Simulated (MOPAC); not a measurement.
# CH3KO (SMILES C[O][K]): PM6-D3H4X

What is the adiabatic ionisation energy of CH3KO at PM6-D3H4X? 

Program for the calculation: MOPAC 23.2.5.

2 further runs of the same task are left out: 1 that didn't finish, 1 set aside as unsound or not needed.

## 1. The system as given

CH3KO: 6 atoms, total charge 0, spin state singlet. SMILES: `C[O][K]`. All atoms were displaced at random from a relaxed shape. The run starts from this shape.

Bond lengths: C1–O2 1.363 Å, O2–K3 2.238 Å, C1–H4 1.107 Å, C1–H5 1.083 Å, C1–H6 1.122 Å. Angles: C1–O2–K3 178.6°, O2–C1–H4 111.1°, O2–C1–H5 112.8°, O2–C1–H6 113.8°, H4–C1–H5 105.6°, H4–C1–H6 105.5°, H5–C1–H6 107.5°.

## 2. A structure relaxation at PM6-D3H4X

ch3ko.mop reads:

```
PM6-D3H4X CYCLES=300 BONDS MULLIK DISP GNORM=0.01 AUX(PRECISION=6) T=10M THREADS=1
CH3KO charge 0

C     -0.190112     0.551490    -0.160316
O      0.257435    -0.690132     0.179212
K      1.029632    -2.725771     0.697180
H     -1.199912     0.737286     0.252153
H      0.435098     1.345130     0.230454
H     -0.284077     0.710995    -1.266947
```

Launch:

```
$ mopac ch3ko.mop
```

ch3ko.out:

```text
MOPAC v23.2.5
PM6-D3H4X CALCULATION RESULTS
[...]
 *  GNORM      - EXIT WHEN GRADIENT NORM DROPS BELOW 0.010
[...]
           Empirical Formula: C H3 O K  =     6 atoms
      MOLECULAR POINT GROUP   :   Cs
[...]
 CYCLE:     1 TIME:   0.000 TIME LEFT: 10.00M  GRAD.:    42.796 HEAT: -37.64120
[...]
 CYCLE:    42 TIME:   0.000 TIME LEFT: 10.00M  GRAD.:     0.014 HEAT: -39.38363
[...]
     SCF FIELD WAS ACHIEVED
[...]
                              SUM =        -39.38363 KCAL/MOL = FINAL HEAT OF FORMATION
          TOTAL ENERGY            =       -459.46705 EV
          ELECTRONIC ENERGY       =       -967.26251 EV
          CORE-CORE REPULSION     =        507.79546 EV
          COSMO AREA              =        156.57 SQUARE ANGSTROMS
          COSMO VOLUME            =        169.78 CUBIC ANGSTROMS
          GRADIENT NORM           =          0.01448          =       0.00591 PER ATOM
          IONIZATION POTENTIAL    =          7.044969 EV
          HOMO LUMO ENERGIES (EV) =         -7.045  0.688
          NO. OF FILLED LEVELS    =          7
          MOLECULAR WEIGHT        =         70.1324         POINT GROUP:  C3v
[...]
                             CARTESIAN COORDINATES
   1    C       -0.208678702     0.571557107    -0.161431925
   2    O        0.253253838    -0.660348036     0.159669396
   3    K        1.037010935    -2.748876452     0.705447621
   4    H       -1.232846294     0.717931553     0.274284439
   5    H        0.482730179     1.354810473     0.249311036
   6    H       -0.263980773     0.676637814    -1.277714519
           Empirical Formula: C H3 O K  =     6 atoms
      MOLECULAR POINT GROUP   :   C3v
[...]
              NET ATOMIC CHARGES AND DIPOLE CONTRIBUTIONS
  ATOM NO.   TYPE          CHARGE      No. of ELECS.   s-Pop       p-Pop
    1          C           0.008325        3.9917     1.06543     2.92625
    2          O          -0.947268        6.9473     1.75303     5.19424
    3          K           0.775737        0.2243     0.00011     0.22415
    4          H           0.054401        0.9456     0.94560
    5          H           0.054393        0.9456     0.94561
    6          H           0.054411        0.9456     0.94559
 DIPOLE           X         Y         Z       TOTAL
 POINT-CHG.     2.438    -6.497     1.698     7.144
 HYBRID         0.067    -0.178     0.046     0.195
 SUM            2.505    -6.674     1.745     7.339
[...]
 * JOB ENDED NORMALLY *
[...]
```

It took 0.08 s on 1 thread of Arm Neoverse V1, shared host.

The path in brief:

```csv
step,energy from the first frame kept (eV),largest force (eV/Å)
0,0.0000,1.1761
2,-0.0521,0.9202
4,-0.0719,0.2885
6,-0.0752,0.0575
8,-0.0755,0.0072
10,-0.0755,0.0066
12,-0.0755,0.0087
14,-0.0755,0.0090
16,-0.0756,0.0045
18,-0.0756,0.0026
20,-0.0756,0.0011
22,-0.0756,0.0016
24,-0.0756,0.0016
26,-0.0756,0.0018
28,-0.0756,0.0013
30,-0.0756,0.0012
32,-0.0756,0.0004
34,-0.0756,0.0003
36,-0.0756,0.0004
38,-0.0756,0.0003
40,-0.0756,0.0004
41,-0.0756,0.0004
```

After the run. Bond lengths: C1–O2 1.354 Å, O2–K3 2.297 Å, C1–H4 1.123 Å, C1–H5 1.123 Å, C1–H6 1.123 Å. Angles: C1–O2–K3 180.0°, O2–C1–H4 109.7°, O2–C1–H5 109.7°, O2–C1–H6 109.7°, H4–C1–H5 109.2°, H4–C1–H6 109.2°, H5–C1–H6 109.2°.

## 3. The doublet cation: a structure relaxation at PM6-D3H4X

job.mop reads:

```
CYCLES=300 DISP CHARGE=1 GNORM=0.05 UHF PM6-D3H4X AUX(PRECISION=9) THREADS=1
CH3KO, PM6-D3H4X

C     -0.208679 +1     0.571557 +1    -0.161432 +1
O      0.253254 +1    -0.660348 +1     0.159669 +1
K      1.037011 +1    -2.748876 +1     0.705448 +1
H     -1.232846 +1     0.717932 +1     0.274284 +1
H      0.482730 +1     1.354810 +1     0.249311 +1
H     -0.263981 +1     0.676638 +1    -1.277715 +1
```

Launch:

```
$ mopac job.mop
```

job.out:

```text
MOPAC v23.2.5
PM6-D3H4X CALCULATION RESULTS
[...]
 *  GNORM      - EXIT WHEN GRADIENT NORM DROPS BELOW 0.050
[...]
           Empirical Formula: C H3 O K  =     6 atoms
      MOLECULAR POINT GROUP   :   C3v
[...]
 CYCLE:     1 TIME:   0.000 TIME LEFT:  2.00D  GRAD.:    56.230 HEAT:  106.6415
[...]
 CYCLE:    36 TIME:   0.000 TIME LEFT:  2.00D  GRAD.:     0.047 HEAT:  99.91590
[...]
     SCF FIELD WAS ACHIEVED
[...]
                              SUM =         99.91590 KCAL/MOL = FINAL HEAT OF FORMATION
          TOTAL ENERGY            =       -453.40879 EV
          ELECTRONIC ENERGY       =       -957.62185 EV
          CORE-CORE REPULSION     =        504.21306 EV
          COSMO AREA              =        160.34 SQUARE ANGSTROMS
          COSMO VOLUME            =        173.61 CUBIC ANGSTROMS
          GRADIENT NORM           =          0.04717          =       0.01926 PER ATOM
          IONIZATION POTENTIAL    =         13.258947 EV
          ALPHA SOMO LUMO (EV)    =        -14.462 -3.316
          BETA  SOMO LUMO (EV)    =        -13.259 -5.158
          NO. OF ALPHA ELECTRONS  =          7
          NO. OF BETA  ELECTRONS  =          6
          MOLECULAR WEIGHT        =         70.1324         POINT GROUP:  C1
[...]
                             CARTESIAN COORDINATES
   1    C       -0.251061973     0.705556263    -0.155844629
   2    O        0.183139354    -0.548794846     0.089641497
   3    K        1.119135834    -2.946973819     0.764676635
   4    H       -1.297686727     0.850975066     0.222568288
   5    H        0.477050773     1.472635657     0.215313168
   6    H       -0.279298493     0.752555582    -1.301178947
           Empirical Formula: C H3 O K  =     6 atoms
      MOLECULAR POINT GROUP   :   C1
[...]
              NET ATOMIC CHARGES AND DIPOLE CONTRIBUTIONS
  ATOM NO.   TYPE          CHARGE      No. of ELECS.   s-Pop       p-Pop
    1          C          -0.221961        4.2220     1.11083     3.11113
    2          O          -0.283924        6.2839     1.86774     4.41619
    3          K           0.925577        0.0744     0.00001     0.07442
    4          H           0.177949        0.8221     0.82205
    5          H           0.173621        0.8264     0.82638
    6          H           0.228738        0.7713     0.77126
 DIPOLE           X         Y         Z       TOTAL
 POINT-CHG.     1.060    -2.623     0.426     2.861
 HYBRID         0.077    -0.222    -0.005     0.236
 SUM            1.137    -2.846     0.421     3.093
[...]
                    (S**2)  =    0.759279
[...]
 * JOB ENDED NORMALLY *
[...]
```

Wall time 0.08 s (1 thread of Arm Neoverse V1, shared host).

Steps, from the record of the run:

```csv
step,energy from the first frame kept (eV),largest force (eV/Å)
0,0.0000,1.5857
2,-0.1792,1.5445
4,-0.2369,0.6215
6,-0.2814,0.2277
8,-0.2908,0.0782
10,-0.2913,0.0125
12,-0.2913,0.0104
14,-0.2914,0.0428
16,-0.2915,0.0105
18,-0.2916,0.0076
20,-0.2916,0.0056
22,-0.2916,0.0028
24,-0.2916,0.0043
26,-0.2916,0.0025
28,-0.2916,0.0093
30,-0.2916,0.0126
32,-0.2916,0.0038
34,-0.2916,0.0025
35,-0.2916,0.0010
```

After the run. Bond lengths: C1–O2 1.350 Å, O2–K3 2.661 Å, C1–H4 1.122 Å, C1–H5 1.121 Å, C1–H6 1.147 Å. Angles: C1–O2–K3 175.3°, O2–C1–H4 111.0°, O2–C1–H5 111.5°, O2–C1–H6 103.2°, H4–C1–H5 113.9°, H4–C1–H6 108.0°, H5–C1–H6 108.6°.

## 4. What came out

At PM6-D3H4X:

| quantity | value |
| --- | --- |
| run 1, PM6-D3H4X: total energy at the end | -16.88510 Eh |
| run 1, PM6-D3H4X: dipole moment | 7.34 D |
| run 1, PM6-D3H4X: HOMO energy | -7.04 eV |
| run 1, PM6-D3H4X: LUMO energy | 0.69 eV |
| run 1, PM6-D3H4X: HOMO–LUMO gap | 7.73 eV |
| run 1, PM6-D3H4X: dispersion energy | -0.54 kJ/mol |
| run 1, PM6-D3H4X: heat of formation | -39.4 kcal/mol |
| doublet cation: total energy at the end | -16.66247 Eh |
| doublet cation: HOMO energy (over α and β) | -13.26 eV |
| doublet cation: LUMO energy (over α and β) | -5.16 eV |
| doublet cation: dispersion energy | -0.64 kJ/mol |
| doublet cation: heat of formation | 99.9 kcal/mol |
| doublet cation: ⟨S²⟩ | 0.759 |
| adiabatic ionisation energy (to the doublet cation, no zero-point term) | 6.041 eV |

In words: The adiabatic ionisation energy (to the doublet cation, no zero-point term) is 6.04 eV (583 kJ/mol). The optimisation (run 1, PM6-D3H4X) took 41 steps and changed the energy by -0.076 eV. Mulliken charges (run 1, PM6-D3H4X) run from -0.98 on O2 to +0.80 on K3. The optimisation (doublet cation) took 35 steps and changed the energy by -0.292 eV.
